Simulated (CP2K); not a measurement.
# IPEA1-xTB run of CH7GaN2 (SMILES [H]/N=[CH]\[GaH2-][NH3+]), part 2 of 2

CP2K 2026.2. Earlier steps stand in the parts before.

### 3 The doublet cation at the same level

molecule.xyz reads:

```xyz
11

N      0.001710     2.500560    -0.046730
C     -0.362070     1.526530     0.678880
Ga     0.620310    -0.252820     0.737680
N     -0.437750    -1.414910    -0.790900
H      0.872620     2.320540    -0.565240
H     -1.282880     1.729820     1.243090
H      1.995920    -0.253080    -0.015780
H      0.393850    -1.289100     1.890340
H     -0.432160    -0.952910    -1.699550
H      0.037570    -2.311180    -0.893120
H     -1.407110    -1.603450    -0.538650
```

qs.inp reads:

```
&FORCE_EVAL
 METHOD QS
 &DFT
  CHARGE 1
  MULTIPLICITY 2
  UNRESTRICTED_KOHN_SHAM T
  &QS
   METHOD XTB
   EPS_DEFAULT 1.0E-10
   &XTB
    GFN_TYPE TBLITE
    &TBLITE
     METHOD IPEA1
    &END
    CHECK_ATOMIC_CHARGES F
   &END
  &END
  # no periodic images
  &POISSON
   PERIODIC NONE
   POISSON_SOLVER ANALYTIC
  &END
  # self-consistent field
  &SCF
   SCF_GUESS ATOMIC
   EPS_SCF 1.0E-06
   MAX_SCF 150
   ADDED_MOS 8
   &DIAGONALIZATION
    ALGORITHM STANDARD
   &END
   &MIXING
    METHOD DIRECT_P_MIXING
    ALPHA 0.4
   &END
  &END
  &PRINT
   &MOMENTS
    PERIODIC F
    REFERENCE COM
    MAX_MOMENT 1
   &END
   &MO ON
    ENERGIES T
    OCCUPATION_NUMBERS T
    NDIGITS 6
    &EACH
     QS_SCF 0
    &END
    ADD_LAST NUMERIC
   &END
   &HIRSHFELD OFF
   &END
  &END
 &END
 # atoms, cell and kinds
 &SUBSYS
  # box in angstrom
  &CELL
   ABC [angstrom] 11.4 12.8 11.6
   PERIODIC NONE
  &END
  &TOPOLOGY
   COORD_FILE_NAME molecule.xyz
   COORD_FILE_FORMAT XYZ
   &CENTER_COORDINATES
   &END
  &END
 &END
&END

&GLOBAL
 PROJECT qs
 RUN_TYPE ENERGY
 PRINT_LEVEL MEDIUM
&END
```

The run is started by

```sh
OMP_NUM_THREADS=1 cp2k.psmp -i qs.inp -o qs.out
```

The program printed:

```text
CP2K| version string:                                       CP2K version 2026.2
 CP2K| Input file name                                                    qs.inp

 GLOBAL| Basis set file name                                           BASIS_SET
 GLOBAL| Potential file name                                           POTENTIAL
 GLOBAL| Coordinate file name                                       molecule.xyz
 GLOBAL| Method name                                                        CP2K
 GLOBAL| Project name                                                         qs
 GLOBAL| Run type                                                         ENERGY
 GLOBAL| FFT library                                                       FFTW3
 GLOBAL| Diagonalization library                                       ScaLAPACK
 GLOBAL| Global print level                                               MEDIUM
 GLOBAL| Total number of message passing processes                             1
 GLOBAL| Number of threads for this process                                    1
 GLOBAL| CPU model name                                                  UNKNOWN

 CELL| Volume [angstrom^3]:                                          1692.672000
 CELL| Vector a [angstrom]:      11.400     0.000     0.000   |a| =    11.400000
 CELL| Vector b [angstrom]:       0.000    12.800     0.000   |b| =    12.800000
 CELL| Vector c [angstrom]:       0.000     0.000    11.600   |c| =    11.600000
 CELL| Angle (b,c), alpha [degree]:                                    90.000000
 CELL| Angle (a,c), beta  [degree]:                                    90.000000
 CELL| Angle (a,b), gamma [degree]:                                    90.000000
 CELL| Numerically orthorhombic:                                             YES
 CELL| Periodicity                                                          NONE

 GENERATE|  Preliminary Number of Bonds generated:                             0
 GENERATE|  Achieved consistency in connectivity generation.

                  #####   #####        #     #   #     #       #
                 #     # #     #      #    ##### #     #   # #####  ####
                 #     # #           #       #   ###   #       #   #    #
                 #     #  #####     #        #   #  #  #   #   #   ######
                 #   # #       #   #         #   #   # #   #   #   #
                 #    #  #     #  #          #   #  #  # # #   #    #   #
                  #### #  #####  #           #   ###   ##  #   #     ###

                                   IPEA1-xTB
                                 Version 0.0

 xTB| Parameter file                                             xTB1_parameters
 xTB| Basis expansion STO-NG                                                   6
 xTB| Basis expansion STO-NG for Hydrogen                                      4
 xTB| Repulsive pair potential accuracy                               0.1000E-09
 xTB| Repulsive enhancement factor                                      0.000000
 xTB| Halogen interaction potential                                            T
 xTB| Halogen interaction potential cutoff radius                         20.000
 xTB| Nonbonded interactions                                                   F
 xTB| vdW potential type:                                              DFTD3(BJ)
 xTB| D3 Dispersion: Parameter                                         dftd3.dat
 xTB| Huckel constants ks kp kd                        1.850     2.250     2.000
 xTB| Huckel constants ksp k2sh                                  2.080     2.850
 xTB| Mataga-Nishimoto exponent                                            2.000
 xTB| Repulsion potential exponent                                         1.500
 xTB| Coordination number scaling kcn(s) kcn(p) kc     0.006    -0.003    -0.005
 xTB| Electronegativity scaling                                           -0.007
 xTB| Halogen potential scaling kxr kx2                          1.300     0.440
 xTB| SCC mixer:                                                       AUTO
 xTB| tblite accuracy:                                                 1.000E+00
 xTB| tblite SCC mixer damping:                                            0.400
 xTB| tblite SCC mixer iterations:                                           250
 xTB| tblite SCC mixer memory:                                               250
 xTB| tblite SCC mixer solver:                                         GVD
 xTB| tblite SCC mixer omega0:                                         1.000E-02
 xTB| tblite SCC mixer min weight:                                     1.000E+00
 xTB| tblite SCC mixer max weight:                                     1.000E+05
 xTB| tblite SCC mixer weight factor:                                  1.000E-02

 ATOMIC KIND INFORMATION

  1. Atomic kind: N                                     Number of atoms:       2

     Orbital Basis Set                                                 N _STO-9G

       Number of orbital shell sets:                                           3
       Number of orbital shells:                                               3
       Number of primitive Cartesian functions:                               21
       Number of Cartesian basis functions:                                    5
       Number of spherical basis functions:                                    5
       Norm type:                                                              3

     AE Potential information for                                       Nitrogen
       Gaussian exponent of the core charge distribution:               3.555556
       Electronic configuration (s p d ...):                       2   3   0   0

[... 115 lines left out ...]
 Number of electrons:                                                         11
 Number of occupied orbitals:                                                 11
 Number of molecular orbitals:                                                19

 Number of orbital functions:                                                 38
 Number of independent orbital functions:                                     38

 SCF WAVEFUNCTION OPTIMIZATION

  Step     Update method      Time    Convergence         Total energy    Change
  ------------------------------------------------------------------------------
     1 TBLite/Diag 0.40E+00    0.0     1.40710808       -13.6655359886 -1.37E+01
     2 TBLite/Diag 0.40E+00    0.0     1.25819399        -8.5375626066  5.13E+00
     3 TBLite/Diag 0.40E+00    0.0     0.38502010       -13.4030635839 -4.87E+00
     4 TBLite/Diag 0.40E+00    0.0     0.10832911       -14.3886798707 -9.86E-01
     5 TBLite/Diag 0.40E+00    0.0     0.13411382       -14.8634690517 -4.75E-01
     6 TBLite/Diag 0.40E+00    0.0     0.00357762       -14.8623323851  1.14E-03
     7 TBLite/Diag 0.40E+00    0.0     0.03890306       -14.9076763497 -4.53E-02
     8 TBLite/Diag 0.40E+00    0.0     0.01411888       -14.9166083689 -8.93E-03
     9 TBLite/Diag 0.40E+00    0.0     0.02454018       -14.9175547411 -9.46E-04
    10 TBLite/Diag 0.40E+00    0.0     0.02062092       -14.9174287619  1.26E-04
    11 TBLite/Diag 0.40E+00    0.0     0.01093630       -14.9187372488 -1.31E-03
    12 TBLite/Diag 0.40E+00    0.0     0.00056974       -14.9187348003  2.45E-06
    13 TBLite/Diag 0.40E+00    0.0     0.00052237       -14.9187383896 -3.59E-06
    14 TBLite/Diag 0.40E+00    0.0     0.00017245       -14.9187378836  5.06E-07
    15 TBLite/Diag 0.40E+00    0.0     0.00020050       -14.9187384202 -5.37E-07
    16 TBLite/Diag 0.40E+00    0.0     0.00003772       -14.9187384162  4.07E-09
    17 TBLite/Diag 0.40E+00    0.0     0.00002246       -14.9187384226 -6.40E-09
    18 TBLite/Diag 0.40E+00    0.0     0.00000222       -14.9187384226 -3.58E-11
    19 TBLite/Diag 0.40E+00    0.0     0.00000038       -14.9187384226 -2.99E-12

  *** SCF run converged in    19 steps ***

  Core Hamiltonian energy:                                    -15.24517920920513
  Repulsive potential energy:                                   0.21206946547643
  Electrostatic energy:                                         0.12081880862292
  Self-consistent dispersion energy:                            0.00000000000000
  Non-self consistent dispersion energy:                       -0.00311797578720
  Correction for halogen bonding:                               0.00000000000000
  Electronic entropic energy:                                  -0.00001960211122
  Fermi energy:                                                -0.58991127185798

  Total energy:                                               -14.91873842261568
  Total energy (extrapolated to T->0):                        -14.91872862156007

 MULLIKEN POPULATION ANALYSIS

 # Atom  Element  Kind  Atomic population (alpha,beta)   Net charge  Spin moment
      1   N          1           2.754108     2.366661    -0.120769     0.387448
      4   N          1           2.629856     2.634358    -0.264214    -0.004503
      2   C          2           2.067924     1.817767     0.114310     0.250157
[... 7 lines of this table left out ...]
     11   H          4           0.387176     0.387777     0.225046    -0.000601
 # Total charge and spin        11.998643    11.001357     1.000000

 TB_DIPOLE| Dipole type                                             non-periodic
 TB_DIPOLE| Ref. Point [Bohr]      10.74855579      12.13429881      11.54493116
 TB_DIPOLE| Moment [a.u.]          -1.02118240      -0.20837736      -1.13271897
 TB_DIPOLE| Moment [Debye]         -2.59558652      -0.52964238      -2.87908418
 TB_DIPOLE| Derivative [a.u.]       0.00000000       0.00000000       0.00000000

 MO| ALPHA EIGENVALUES AND OCCUPATION NUMBERS
 MO|
 MO|  Index      Eigenvalue [a.u.]        Eigenvalue [eV]             Occupation
 MO|      1              -1.154531             -31.416395               1.000000
 MO|      2              -1.106049             -30.097136               1.000000
 MO|      3              -0.912081             -24.818985               1.000000
[... 34 lines of this table left out ...]
 MO|     38              49.185058            1338.393504               0.000000
 MO| Sum:                                                              11.998643
 MO| E(Fermi):           -0.589911 a.u.        -16.052302 eV

 MO| BETA EIGENVALUES AND OCCUPATION NUMBERS
 MO|
 MO|  Index      Eigenvalue [a.u.]        Eigenvalue [eV]             Occupation
 MO|      1              -1.136980             -30.938792               1.000000
 MO|      2              -1.106005             -30.095915               1.000000
 MO|      3              -0.898959             -24.461924               1.000000
[... 15 lines of this table left out ...]
 MO|     19              -0.277334              -7.546637               0.000000
 MO| Sum:                                                              11.001357
 MO| E(Fermi):           -0.589911 a.u.        -16.052302 eV

 ENERGY| Total FORCE_EVAL ( QS ) energy [hartree]            -14.918738422615682

 MEMORY| Estimated peak process memory [MiB]                                 144

 -------------------------------------------------------------------------------
 ----                             MULTIGRID INFO                            ----
 -------------------------------------------------------------------------------
 total grid count     :          4830              cutoff [a.u.]            1.00

 -------------------------------------------------------------------------------
 -                                                                             -
 -                                T I M I N G                                  -
 -                                                                             -
 -------------------------------------------------------------------------------
 SUBROUTINE                       CALLS  ASD         SELF TIME        TOTAL TIME
                                MAXIMUM       AVERAGE  MAXIMUM  AVERAGE  MAXIMUM
 CP2K                                 1  1.0    0.003    0.003    0.098    0.098
 qs_energies                          1  2.0    0.000    0.000    0.083    0.083
 scf_env_do_scf                       1  3.0    0.000    0.000    0.077    0.077
 scf_env_do_scf_inner_loop           19  4.0    0.003    0.003    0.077    0.077
 qs_scf_new_mos                      19  5.0    0.000    0.000    0.066    0.066
 calculate_dm_sparse                 40  6.0    0.000    0.000    0.034    0.034
 cp_dbcsr_plus_fm_fm_t               40  7.0    0.000    0.000    0.033    0.033
 dbcsr_multiply_generic              40  8.0    0.001    0.001    0.025    0.025
 eigensolver                         39  6.0    0.002    0.002    0.014    0.014
 copy_dbcsr_to_fm                    76  6.4    0.001    0.001    0.014    0.014
 make_m2s                            80  9.0    0.001    0.001    0.012    0.012
 dbcsr_complete_redistribute        155  8.2    0.007    0.007    0.012    0.012
 qs_diis_b_step                      18  6.0    0.000    0.000    0.011    0.011
 cp_fm_syevd                         39  7.0    0.010    0.010    0.010    0.010
 qs_init_subsys                       1  2.0    0.002    0.002    0.008    0.008
 -------------------------------------------------------------------------------

 -------------------------------------------------------------------------------
```

Wall time 0.46 s (1 thread of Arm Neoverse N1, shared host); peak memory 0.14 GiB.

### 4 Results

The summary covers parts 1 to 2.

At IPEA1-xTB:

| quantity | value |
| --- | --- |
| singlet CH7GaN2: total energy | -15.40575 Eh |
| singlet CH7GaN2: dipole moment (from atomic charges alone) | 5.06 D |
| singlet CH7GaN2: HOMO energy | -10.61 eV |
| singlet CH7GaN2: LUMO energy | -7.64 eV |
| singlet CH7GaN2: HOMO–LUMO gap | 2.97 eV |
| doublet cation: total energy | -14.91874 Eh |
| doublet cation: HOMO energy (highest over α and β) | -16.22 eV |
| doublet cation: LUMO energy (lowest over α and β) | -15.88 eV |
| vertical ionisation energy (to the doublet cation) | 13.252 eV |

**Reading.** Removing an electron at fixed nuclei costs 13.25 eV (306 kcal/mol). xTB total energies overstate such differences by several eV unless an empirical shift is taken off; none is applied here. The dipole (singlet CH7GaN2) comes from point charges on the atoms alone, without atomic dipoles, so it is partial.
